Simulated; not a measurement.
A first try at vertical energies of changing the electron count of CH4FISi, SMILES FC([SiH3])I, using the DFT code, driven from Python.

`ip_ch4fisi.py`:
```python
import dft as az


def total_energy(molecule, charge=0, unpaired=0):
    calc = molecule.calculation().basis('def2-SVPD').functional('cam_b3lyp')
    if charge:
        calc = calc.charge(charge)
    if unpaired:
        calc = calc.spin('collinear', total=unpaired)
    report = calc.run(threads=1).report
    if report['published_state_doubts']:
        print('  doubts:', report['published_state_doubts'])
    return report['free_energy_ev']

GEOMETRY = '''
F     0.14000   -0.51310   -1.84440
C    -0.25410    0.36360   -0.83380
Si    0.37870   -0.29560    0.74070
I    -2.28170    0.45210   -0.73470
H     0.17270    1.34220   -1.07960
H     0.07660    0.61260    1.89720
H     1.92440   -0.37920    0.72580
H    -0.06450   -1.63970    1.07310
'''

mol = az.Crystal.molecule()
for line in GEOMETRY.strip().splitlines():
    symbol, *xyz = line.split()
    mol = mol.atom(symbol, [float(v) for v in xyz])

parent = total_energy(mol, 0, 0)
cation = total_energy(mol, 1, 1)
print(f'E(N)   = {parent:.5f} eV')
print(f'E(N-1) = {cation:.5f} eV  (1 unpaired)')
print(f'vertical ionisation energy {cation - parent:.3f} eV')
anion = total_energy(mol, -1, 1)
print(f'E(N+1) = {anion:.5f} eV  (1 unpaired)')
print(f'vertical electron affinity {parent - anion:.3f} eV' + ('' if anion < parent else ' (unbound in this basis)'))
print(f'fundamental gap IP - EA = {cation + anion - 2 * parent:.3f} eV')
```

```console
$ python ip_ch4fisi.py
Traceback (most recent call last):
  File "ip_ch4fisi.py", line 31, in <module>
    parent = total_energy(mol, 0, 0)
  File "ip_ch4fisi.py", line 5, in total_energy
    calc = molecule.calculation().basis('def2-SVPD').functional('cam_b3lyp')
           ~~~~~~~~~~~~~~~~~~~~~~~~~~~~^^^^^^^^^^^^^
  ...
dft.errors.InputError: .basis: cutoff (an energy: a number in eV, or e.g. 30 * az.Ry) is a number, got 'def2-SVPD'
```
(Library frames cut from the traceback.)

Find the fault and give the corrected script.

The fault: the basis name must go under gaussian=. Mended:

```diff
--- before
+++ after
@@ -4,3 +4,3 @@
 def total_energy(molecule, charge=0, unpaired=0):
-    calc = molecule.calculation().basis('def2-SVPD').functional('cam_b3lyp')
+    calc = molecule.calculation().basis(gaussian='def2-SVPD').functional('cam_b3lyp')
     if charge:
```

The mended script runs so:

```console
$ python ip_ch4fisi.py
E(N)   = -19790.40071 eV
E(N-1) = -19780.45039 eV  (1 unpaired)
vertical ionisation energy 9.950 eV
E(N+1) = -19789.87741 eV  (1 unpaired)
vertical electron affinity -0.523 eV (unbound in this basis)
fundamental gap IP - EA = 10.474 eV
```

Total energies depend on the basis set; only differences at equal settings carry meaning. The geometry is a force-field or estimated start, not a minimum of this method, and the basis set is short of its limit. All parts are taken at fixed geometry, without zero-point energy. At an unrelaxed start these energies can be a whole eV from those at the minimum, and a small affinity can change sign. def2 sets replace the cores of elements past krypton by effective core potentials. A negative electron affinity means that the anion is unbound here; its size hangs on the basis and tends to about zero as the basis grows, and so does its part in any gap built on it. It ran for 58 s on 1 thread of Arm Neoverse V2 (shared host), peak memory 0.8 GiB.
